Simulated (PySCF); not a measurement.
# One shape, several levels: C2HBF2 (SMILES C#CB(F)F)

Wanted: a comparison of 4 runs (B3LYP/ANO-RCC-MB, B3LYP/ANO-RCC-VDZ, B3LYP/ANO-RCC-VDZP, B3LYP/ANO-RCC-VTZP) of C2HBF2. 

The results are computed with PySCF 2.14.0.

## 1. The system as given

C2HBF2 has 6 atoms, charge 0, and is taken as a singlet. As SMILES, `C#CB(F)F`. The shape is that of a PBE0-D4/def2-TZVP optimisation.

Bond lengths: C1–C2 1.203 Å, C2–B3 1.521 Å, B3–F4 1.316 Å, B3–F5 1.316 Å, C1–H6 1.066 Å. Angles: C1–C2–B3 180.0°, C2–B3–F4 121.1°, C2–B3–F5 121.1°, F4–B3–F5 117.8°, C2–C1–H6 180.0°.

## 2. A single-point energy at B3LYP/ANO-RCC-MB (sfX2C) (run 1)

Input file run.py:

```python
from pyscf import gto, dft

mol = gto.M(
    atom='''
C     -1.669951     0.851889     2.368583
C     -0.413094     0.200689     0.589028
B      1.175410    -0.622098    -1.659935
F      0.290262    -2.228932    -3.338390
F      3.480309     0.248877    -1.991960
H     -2.783567     1.428633     3.945559
''',
    basis='ano-rcc-mb',
    charge=0,
    max_memory=1860,
    unit='bohr',
    verbose=3,
)

mf = dft.RKS(mol, xc='b3lyp')
mf = mf.x2c()
mf.conv_tol = 1e-10
mf.grids.level = 4
mf.kernel()
if not mf.converged:
    mf = mf.newton().run(mf.mo_coeff, mf.mo_occ)

e_final = mf.e_tot
print('E = %.10f Eh' % e_final)
```

Run with:

```bash
$ OMP_NUM_THREADS=1 python run.py
```

The log of the run:

```text
converged SCF energy = -301.447399418506
E = -301.4473994185 Eh
```

Run time: 7.8 s. Hardware: 1 thread of Arm Neoverse V1, shared host; peak memory 0.23 GiB.

## 3. A single-point energy at B3LYP/ANO-RCC-VDZ (sfX2C) (run 2)

Input file run.py:

```python
from pyscf import gto, dft

mol = gto.M(
    atom='''
C   -0.883700   0.450800   1.253400
C   -0.218600   0.106200   0.311700
B    0.622000  -0.329200  -0.878400
F    0.153600  -1.179500  -1.766600
F    1.841700   0.131700  -1.054100
H   -1.473000   0.756000   2.087900
''',
    basis='ano-rcc-vdz',
    verbose=3,
    spin=0,
    max_memory=1860,
)

ks = dft.RKS(mol)
ks.xc = 'b3lyp'
ks = ks.sfx2c1e()
ks.grids.level = 4
ks.conv_tol = 1e-10
ks.kernel()
if not ks.converged:
    ks = ks.newton().run(ks.mo_coeff, ks.mo_occ)

energy = ks.e_tot
print('E(%s) = %.9f' % ('B3LYP', energy))
```

Run with:

```bash
$ OMP_NUM_THREADS=1 python run.py
```

The log of the run:

```text
converged SCF energy = -301.672834279521
E(B3LYP) = -301.672834280
```

It took 10 s on 1 thread of Arm Neoverse V1, shared host; peak memory 0.29 GiB.

## 4. A single-point energy at B3LYP/ANO-RCC-VDZP (sfX2C) (run 3)

Input file run.py:

```python
from pyscf import gto, dft

system = gto.M(
    atom=[
    ('C', (-0.883700, 0.450800, 1.253400)),
    ('C', (-0.218600, 0.106200, 0.311700)),
    ('B', (0.622000, -0.329200, -0.878400)),
    ('F', (0.153600, -1.179500, -1.766600)),
    ('F', (1.841700, 0.131700, -1.054100)),
    ('H', (-1.473000, 0.756000, 2.087900)),
],
    max_memory=1860,
    basis='ano-rcc-vdzp',
    verbose=3,
)

ks = dft.RKS(system)
ks.xc = 'b3lyp'
ks = ks.x2c()
ks.conv_tol = 1e-10
ks.grids.level = 4
ks.kernel()
if not ks.converged:
    ks = ks.newton().run(ks.mo_coeff, ks.mo_occ)

e_final = ks.e_tot
print('E(%s) = %.9f' % ('B3LYP', e_final))
```

Run with:

```bash
$ OMP_NUM_THREADS=1 python run.py
```

The log of the run:

```text
converged SCF energy = -301.748800458296
E(B3LYP) = -301.748800458
```

Wall time 21 s (1 thread of Arm Neoverse V1, shared host); peak memory 0.38 GiB.

## 5. A single-point energy at B3LYP/ANO-RCC-VTZP (sfX2C) (run 4)

Input file calc.py:

```python
# C#CB(F)F
from pyscf import gto, dft

mol = gto.M(
    atom='''
C   -0.883700   0.450800   1.253400
C   -0.218600   0.106200   0.311700
B    0.622000  -0.329200  -0.878400
F    0.153600  -1.179500  -1.766600
F    1.841700   0.131700  -1.054100
H   -1.473000   0.756000   2.087900
''',
    basis='ano-rcc-vtzp',
    charge=0,
    verbose=3,
    max_memory=1860,
)

calc0 = dft.RKS(mol, xc='b3lyp')
calc0 = calc0.sfx2c1e()
calc0.grids.level = 4
calc0.conv_tol = 1e-10
calc0.kernel()
if not calc0.converged:
    calc0 = calc0.newton().run(calc0.mo_coeff, calc0.mo_occ)

etot = calc0.e_tot
print('Final energy', etot)
```

Run with:

```bash
$ OMP_NUM_THREADS=1 python calc.py
```

The log of the run:

```text
converged SCF energy = -301.773190462886
Final energy -301.7731904628862
```

Wall time 79 s (1 thread of Arm Neoverse V1, shared host); peak memory 1.3 GiB.

## 6. Overview of the runs

```
run                       level  energy (Eh)  dipole moment (D)  HOMO energy (eV)  LUMO energy (eV)  wall time
  1    B3LYP/ANO-RCC-MB (sfX2C)  -301.447399               1.98            -10.47             -3.35      7.8 s
  2   B3LYP/ANO-RCC-VDZ (sfX2C)  -301.672834               2.59             -8.88             -1.97       10 s
  3  B3LYP/ANO-RCC-VDZP (sfX2C)  -301.748800               2.08             -8.50             -1.59       21 s
  4  B3LYP/ANO-RCC-VTZP (sfX2C)  -301.773190               1.97             -8.67             -1.74       79 s
```

Convergence of the total energy of singlet C2HBF2 with the basis set, against the last point:

```
   basis set  from the last (mEh)  wall time
  ANO-RCC-MB             +325.791      7.8 s
 ANO-RCC-VDZ             +100.356       10 s
ANO-RCC-VDZP              +24.390       21 s
ANO-RCC-VTZP               +0.000       79 s
```

Convergence of the dipole moment of singlet C2HBF2 with the basis set, against the last point:

```
   basis set  from the last (D)  wall time
  ANO-RCC-MB            +0.0085      7.8 s
 ANO-RCC-VDZ            +0.6213       10 s
ANO-RCC-VDZP            +0.1069       21 s
ANO-RCC-VTZP            +0.0000       79 s
```

## 7. Results

```
            quantity          value
 run 4: total energy  -301.77319 Eh
run 4: dipole moment         1.97 D
  run 4: HOMO energy       -8.67 eV
  run 4: LUMO energy       -1.74 eV
run 4: HOMO–LUMO gap        6.93 eV
```

**Reading.** The dipole moment (its size) runs from 1.97 D (B3LYP/ANO-RCC-VTZP) to 2.59 D (B3LYP/ANO-RCC-VDZ). The HOMO–LUMO gap runs from 6.91 eV (B3LYP/ANO-RCC-VDZP) to 7.12 eV (B3LYP/ANO-RCC-MB). In run 1 the basis is minimal, so the values are rough. All runs together took 2 min, the longest 79 s.
